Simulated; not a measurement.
# Monolayer ZnO (honeycomb type, a generated structure) with one F in place of O in a 2 × 2 cell: what a tunnelling microscope would see

The task: relax monolayer ZnO (honeycomb type, a generated structure) with one F in place of O in a 2 × 2 cell and compute the vacuum tail of its states by energy, as an STM tip samples it.

Computed with an electronic-structure code (DFT PBE+D3(BJ), scalar-relativistic, plane waves, PAW, unless a step's input says otherwise).

## (1) The starting structure

The structure is trigonal, space group P3m1 (No. 156). The conventional cell has a = 3.190 Å, b = 3.190 Å, c = 20.376 Å, α = 90.00°, β = 90.00°, γ = 120.00°. Zn (site symmetry 3m) has 3 O at 1.88 Å as nearest neighbours. O (site symmetry 3m) is surrounded by 3 Zn at 1.88 Å.

Coordinates:

```xyz
2
Lattice="3.1905 0.0000 0.0000 -1.5952 2.7630 0.0000 0.0000 0.0000 20.3760" Properties=species:S:1:pos:R:3 pbc="T T T"
Zn    0.0000    1.8420   10.3760
O     1.5952    0.9210   10.0000
```

Free-standing sheet.

## (2) Relaxing the sheet and its cell in the plane

Input file input.yaml:

```yaml
crystal:
  lattice:
    - [3.1904658, 0.0, 0.0]
    - [-1.5952329, 2.76302443, 0.0]
    - [0.0, 0.0, 20.3760001565]
  atoms:
    - { symbol: Zn, position: [0.33333333, 0.66666667, 0.5092265448] }
    - { symbol: O, position: [0.66666667, 0.33333333, 0.4907734552] }
basis:
  ecutwfc: 600.0
  fft_grid_basis: typed
kpoints:
  mp_grid: { grid: [12, 12, 1] }
hamiltonian:
  xc: pbe
  dispersion: d3bj
  pseudopotentials: { kind: paw }
scf:
  occupations: { method: gaussian, width: 0.05 }
output:
  forces: true
  eigenvalues: true
  stress: true
efield:
  axis: 3
  dipole_correction: true
  ramp_width: 0.04
relax:
  adjacent_minimum: "off"
  f_tol: 0.02
  max_steps: 60
  cell: { fix: [c, alpha, beta], stress_tol: 0.05 }
```

Started as:

```console
> dft run input.yaml --threads 4 --pin off --max-ram 8847MiB --backend cpu --events-out ev --progress --plain --runs-dir out
```

What it wrote:

```text
Warning: RAYON_NUM_THREADS=4 ignored (pool sized by the plan → 4); use --threads N
Engine: dft, aarch64-unknown-linux-gnu
Pseudopotentials: kind: paw
Pseudopotential: Zn, paw, valence charge 12, recommended cutoff 420 eV (normal), Zn.paw
Pseudopotential: O, paw, valence charge 6, recommended cutoff 420 eV (normal), O.paw
Functional definition: PBE
  parameter kappa = 0.804
  parameter beta = 0.06672455060314922
  exchange = pbe_x(kappa = kappa, mu = beta*pi^2/3)
  correlation = pbe_c(beta = beta)
Crystal: 2 atoms, lattice volume = 179.621 Å³
Basis set: ecut = 600 eV, 5973 PW (Γ), exchange–correlation on 54×54×360 points (8 copies of the dense FFT grid, shifted against one another)
Bands: 13, of which v1, the nominal top of the filled ones, is band 9 counted from 1 (8 counted from 0)
Symmetry: 6 space group operations
Space group: P3m1 (ITA 156), of the structure as read, at distance tolerance 5.6e-5 Å
k-points: 19 of 144 (time reversal used)
Non-local potential: Zn, projectors of the file, l = 0: 2, l = 1: 2, l = 2: 3, l = 3: 1
Non-local potential: O, projectors of the file, l = 0: 2, l = 1: 2, l = 2: 1
PAW form: soft (Blöchl's): semilocal exchange-correlation on the pseudo side does not see the compensation charge
PAW one-centre angular grid: Zn, 590 points (default); XC on 64 Gauss nodes
PAW one-centre angular grid: O, 110 points (default); XC on 64 Gauss nodes
Initial density: superposition of atomic densities (neutral atoms: chi_scale 0, normalization atom), corrected by the library's trained network
Initial wavefunctions: pseudopotential atomic-orbital guess
Functional: x = pbe(κ = 0.804, μ = 0.2195149727645171), c = pbe(β = 0.06672455060314922)
SCF iter   1: F=—  HF=-3886.357728 eV  |F-HF|=—  |Δ(HF+E_count)|=         —  Δρ=2.82e-3  dr2=9.60e-3  ethr=1.77e-3  p=0.108 e·Å  D=1.09e-1 V/Å  ΔV_dip=-2.22 eV  dr2_dipole=3.56e-4  V_vac-E_F(+/−)=3.62/5.83 eV  ⟨swp⟩=6.3  Hψ=1727  notcnv=0
efield: sawtooth ramp at fractional position 0.9800 (placed from the atoms, in the widest stretch of the axis that holds none; the zero of the levels goes with the place), width 0.0400; the density the first Hamiltonian is built on has a dipole p = 0.108 e·Å; the dipole correction subtracts the counter field D = 1.09e-1 V/Å, which shifts the + side's vacuum level by -2.22 eV against the − side's; the planar-averaged density in the ramp window peaks in size at 3.5e-7 e/Å³
preconditioner: auto → none  [insulator: Δε(μ)=1.478 eV  Ē_g=11.796 eV  σ=0.050 eV  W_gap=1.00  n_scr=12 (ndim 8)  ℏωp=11.8 eV  f_vac=0.805  D(μ)=0.00/eV (n_scr^D=0)  ε∞_Penn≈2.0]
SCF iter   2: F=—  HF=-3886.358643 eV  |F-HF|=—  |Δ(HF+E_count)|=   9.15e-4  Δρ=1.40e-3  dr2=5.83e-3  ethr=5.33e-5  p=0.121 e·Å  D=1.22e-1 V/Å  ΔV_dip=-2.49 eV  dr2_dipole=5.39e-4  V_vac-E_F(+/−)=3.29/5.78 eV  ⟨swp⟩=2.1  Hψ=629  notcnv=0
SCF iter   3: F=—  HF=-3886.357417 eV  |F-HF|=—  |Δ(HF+E_count)|=   1.23e-3  Δρ=7.85e-4  dr2=8.00e-4  ethr=3.24e-5  p=0.112 e·Å  D=1.12e-1 V/Å  ΔV_dip=-2.29 eV  dr2_dipole=1.99e-5  V_vac-E_F(+/−)=3.41/5.70 eV  ⟨swp⟩=2.1  Hψ=468  notcnv=0
SCF iter   4: F=—  HF=-3886.357618 eV  |F-HF|=—  |Δ(HF+E_count)|=   2.01e-4  Δρ=4.29e-4  dr2=1.95e-4  ethr=4.45e-6  p=0.112 e·Å  D=1.13e-1 V/Å  ΔV_dip=-2.30 eV  dr2_dipole=3.26e-8  V_vac-E_F(+/−)=3.34/5.65 eV  ⟨swp⟩=2.8  Hψ=482  notcnv=0
SCF iter   5: F=—  HF=-3886.357652 eV  |F-HF|=—  |Δ(HF+E_count)|=   3.34e-5  Δρ=5.29e-5  dr2=3.51e-6  ethr=1.08e-6  p=0.112 e·Å  D=1.13e-1 V/Å  ΔV_dip=-2.30 eV  dr2_dipole=8.39e-9  V_vac-E_F(+/−)=3.32/5.62 eV  ⟨swp⟩=2.0  Hψ=450  notcnv=0
SCF iter   6: F=—  HF=-3886.357647 eV  |F-HF|=—  |Δ(HF+E_count)|=   5.34e-6  Δρ=1.74e-5  dr2=5.76e-7  ethr=1.95e-8  p=0.112 e·Å  D=1.13e-1 V/Å  ΔV_dip=-2.30 eV  dr2_dipole=4.89e-8  V_vac-E_F(+/−)=3.31/5.61 eV  ⟨swp⟩=2.1  Hψ=399  notcnv=0
iter 7 did not close the SCF: its close was put off until two iterations running show no level that it waits for move by more than its bar (scf_convergence_deferred on its scf_iter line)
SCF iter   7: F=-3886.357647 eV  HF=-3886.357647 eV  |F-HF|=4.07e-8  |Δ(HF+E_count)|=   6.65e-7  Δρ=6.52e-6  dr2=6.07e-8  ethr=5.56e-10  p=0.112 e·Å  D=1.13e-1 V/Å  ΔV_dip=-2.29 eV  dr2_dipole=8.90e-10  V_vac-E_F(+/−)=3.31/5.61 eV  ⟨swp⟩=9.9  Hψ=1527  notcnv=0
iter 8 did not close the SCF: its close was put off until two iterations running show no level that it waits for move by more than its bar (scf_convergence_deferred on its scf_iter line)
SCF iter   8: F=-3886.357647 eV  HF=-3886.357647 eV  |F-HF|=5.95e-9  |Δ(HF+E_count)|=   7.94e-9  Δρ=1.32e-6  dr2=1.64e-9  ethr=3.37e-10  p=0.112 e·Å  D=1.13e-1 V/Å  ΔV_dip=-2.29 eV  dr2_dipole=5.47e-12  V_vac-E_F(+/−)=3.31/5.61 eV  ⟨swp⟩=2.8  Hψ=913  notcnv=0
SCF iter   9: F=-3886.357647 eV  HF=-3886.357647 eV  |F-HF|=1.02e-10  |Δ(HF+E_count)|=   6.41e-9  Δρ=1.09e-7  dr2=2.04e-11  ethr=9.12e-12  p=0.112 e·Å  D=1.13e-1 V/Å  ΔV_dip=-2.29 eV  dr2_dipole=5.68e-13  V_vac-E_F(+/−)=3.31/5.61 eV  ⟨swp⟩=2.7  Hψ=962  notcnv=0
SCF 1 converged in 9 iterations: F = -3886.357647 eV  dr2 = 2.04e-11
relax step   1: F+E_penalty+E_count = -3886.35764720 eV  Δ(F+E_penalty+E_count) = +0.000e0 eV  max|allowed force component| = 9.781e-1 eV/Å  Δτ_max = 0.0000 Å  P = +0.583 GPa  Ω = 179.621 Å³  fix = [c, alpha, beta]  reactions: c -0.328 GPa  (9 SCF iters, dr2 threshold 1.00e-7 eV, accepted)
[... 16 lines left out ...]
relax step   2: F+E_penalty+E_count = -3886.53400980 eV  Δ(F+E_penalty+E_count) = -1.764e-1 eV  max|allowed force component| = 4.918e-1 eV/Å  Δτ_max = 0.1006 Å  P = -0.052 GPa  Ω = 188.158 Å³  energy of the carried Pulay correction = -1.305e-4 eV  fix = [c, alpha, beta]  reactions: c -0.074 GPa  (8 SCF iters, dr2 threshold 2.00e-7 eV, accepted)
[... 14 lines left out ...]
relax step   3: F+E_penalty+E_count = -3886.57521520 eV  Δ(F+E_penalty+E_count) = -4.121e-2 eV  max|allowed force component| = 9.287e-3 eV/Å  Δτ_max = 0.0858 Å  P = -0.173 GPa  Ω = 190.190 Å³  energy of the carried Pulay correction = -1.607e-4 eV  fix = [c, alpha, beta]  reactions: c -0.000 GPa  (8 SCF iters, dr2 threshold 2.00e-7 eV, accepted)
[... 12 lines left out ...]
relax step   4: F+E_penalty+E_count = -3886.57619020 eV  Δ(F+E_penalty+E_count) = -9.750e-4 eV  max|allowed force component| = 3.258e-3 eV/Å  Δτ_max = 0.0010 Å  P = +0.074 GPa  Ω = 188.218 Å³  energy of the carried Pulay correction = -1.314e-4 eV  fix = [c, alpha, beta]  reactions: c -0.000 GPa  (6 SCF iters, dr2 threshold 1.68e-7 eV, accepted)
[... 11 lines left out ...]
relax step   5: F+E_penalty+E_count = -3886.57638431 eV  Δ(F+E_penalty+E_count) = -1.941e-4 eV  max|allowed force component| = 4.339e-5 eV/Å  Δτ_max = 0.0006 Å  P = -0.005 GPa  Ω = 188.833 Å³  energy of the carried Pulay correction = -1.406e-4 eV  fix = [c, alpha, beta]  reactions: c -0.000 GPa  (5 SCF iters, dr2 threshold 3.13e-8 eV, accepted)
[... 16 lines left out ...]
relax step   6: F+E_penalty+E_count = -3886.57654039 eV  Δ(F+E_penalty+E_count) = -1.561e-4 eV  max|allowed force component| = 5.884e-5 eV/Å  Δτ_max = 0.0000 Å  P = -0.004 GPa  Ω = 188.833 Å³  fix = [c, alpha, beta]  reactions: c -0.001 GPa  stress off target by 6.25e-3 GPa on what of the cell is left free  SCF on the basis re-selected at this cell (its energy is not comparable with the rows above)  (8 SCF iters)
basis re-selected at this cell: Δ(F+E_penalty+E_count) = -1.561e-4 eV, ΔP = +0.000 GPa vs the last step (what re-selecting the basis moved, of the pressure what is left beyond the Pulay correction that the steps carried, after the strain that the cell walked since its last selection, with what the two solves' SCF thresholds leave and, on support functions, any second-order correction that the steps lacked; it is no measure of the basis error at this ecutwfc). This SCF's stress stands 6.25e-3 GPa from its target on what of the cell is left free (relax.cell.stress_tol is 5.00e-2 GPa) and its largest allowed force component is 5.88e-5 eV/Å (relax.f_tol is 2.00e-2 eV/Å): within both
SCF converged after 8 iterations
an eigenvalue changed by more than its tolerance at an iteration that met the thresholds in force, so the SCF went on 2 times, its first undamped step at iteration 7: the last check found none over its tolerance
Free energy (F): -3886.576540 eV
Harris-Foulkes:  -3886.576540 eV  (|F-HF|=6.37e-12)
Internal energy: -3886.576540 eV  (E = F + TS)
E sigma→0 (E₀):  -3886.576540 eV
Fermi energy:    -2.779500 eV
Dipole field:    D = 0.000006 V/Å  (p = 0.000007 e·Å, saw-weighted, corrected)
Work function:   Φ+ = 4.3368 eV   Φ− = 4.3369 eV
Levels:          The Fermi level and band energies are counted from a zero that moves with the ramp; work functions are not
--- Per-component energies (eV) ---
  E_band       = -163.374894
  E_kinetic    = 304.032492
  E_local      = -11191.002193  (includes V_loc(G=0)·N_el)
  E_nonlocal   = 666.558686
  E_hartree    = 5319.164047
  E_xc         = -209.276677
  E_vxc        = -143.833118  (∫ρ·V_xc dr)
  E_paw        = -1988.885145  (= ΣΔE_a)
  E_vpaw       = -437.459482  (= ΣTr[D̂ρ^β])
  E_aug_tail   = 0.000625  (compensation charges beyond the density's cutoff)
  E_efield     = 0.000000  (sawtooth field / dipole correction)
  E_vefield    = -0.000000  (∫n·V_field dr)
  E_ewald      = 3212.994853
  E_disp       = -0.163229  (pairwise vdW)
  E_smearing   = -0.000000  (= −TS)
  E_closure    = -0.000000  (closes the sum)
  Σ components = -3886.576540   (vs F -3886.576540, Δ=0.00e0)
--- Forces (eV/Å), atoms counted from 1 ---
  atom   1  Zn     0.00000000    -0.00000000    -0.00005871
  atom   2  O      0.00000000     0.00000000     0.00005898
  max |Σ_I F_I| component: 2.71e-7 eV/Å
--- Stress (GPa, compression-positive) ---
       -0.006254       0.000000       0.000000
        0.000000      -0.006254      -0.000000
        0.000000      -0.000000      -0.000541
  P = ⅓ Tr σ = -0.0043 GPa (-0.043 kbar)
--- Band table (eV; the first three rows and the last of 19) ---
  k-point 0: bands = ["-21.1440", "-9.7990", "-9.7990", "-8.4278", "-8.3904", "-8.3904", "-6.1916", "-3.6097", "-3.6097", "-1.9503", "0.8222", "1.4761", "2.0896"]
  k-point 1: bands = ["-21.1122", "-9.8136", "-9.7520", "-8.4445", "-8.4182", "-8.3932", "-6.0727", "-4.0102", "-3.7300", "-1.5554", "0.9092", "1.6147", "2.2307"]
  k-point 2: bands = ["-21.0245", "-9.8392", "-9.6162", "-8.5715", "-8.4007", "-8.3923", "-5.7629", "-4.7875", "-4.0580", "-0.7853", "1.1583", "2.0245", "2.6484"]
  k-point 18: bands = ["-20.5889", "-9.3579", "-8.8981", "-8.5593", "-8.5179", "-7.7376", "-7.3890", "-7.2909", "-4.3671", "3.2013", "3.6918", "5.3407", "5.9906"]
--- Relaxed structure (5 steps of the walk, 5 accepted, 1 SCFs on fresh bases) ---
  F+E_penalty+E_count = -3886.57654039 eV   max|allowed force component| = 5.884e-5 eV/Å   (the final SCF, on the basis selected at the relaxed cell)
  cell:  # Å, volume = 188.8330 Å³
    - [3.271252795256882, 0.0, 8.638935559646798e-128]
    - [-1.635626397628441, 2.8329880228933155, -2.7711145083257687e-127]
    - [5.51728065543081e-127, -1.7250257181483794e-126, 20.3760001565]
  atoms:
    - { symbol: Zn, position: [0.3333333333333333, 0.6666666666666666, 0.5000005228331541] }
    - { symbol: O, position: [0.6666666666666665, 0.33333333333333337, 0.49999947716684606] }
```

Run time: 19 s. Hardware: 4 threads of Arm Neoverse V2, shared host; peak memory 0.56 GiB.

Relaxation path:

| step | E - E(step 1) (eV/cell) | largest force component (eV/Å) |
| --- | --- | --- |
| 1 | 0.0000 | 0.9781 |
| 2 | -0.1764 | 0.4918 |
| 3 | -0.2176 | 0.0093 |
| 4 | -0.2185 | 0.0033 |
| 5 | -0.2187 | 0.0000 |
| 6 | -0.2189 | 0.0001 |

Step 1 is the start. Step 6 repeats the geometry before it on a plane-wave basis chosen anew for that cell, so its energy need not be comparable with the rows above.

|  | before | after | change |
| --- | --- | --- | --- |
| a (Å) | 3.190 | 3.271 | +2.5 % |
| b (Å) | 3.190 | 3.271 | +2.5 % |
| γ (°) | 120.00 | 120.00 | -0.0 % |
| thickness between outer atoms (Å) | 0.376 | 0.000 | -100.0 % |

A dipole layer in the vacuum cancels the field that periodic copies would set up if the slab's two faces differ.

Read from this run: gap on the mesh 1.66 eV.

## (3) The cell for the images

F in place of O before relaxation. Layers, bottom to top:

| plane | atoms per cell | height over the lowest (Å) |
| --- | --- | --- |
| 1 | Zn4O3F | 0.00 |

[end of part 1 of 3]
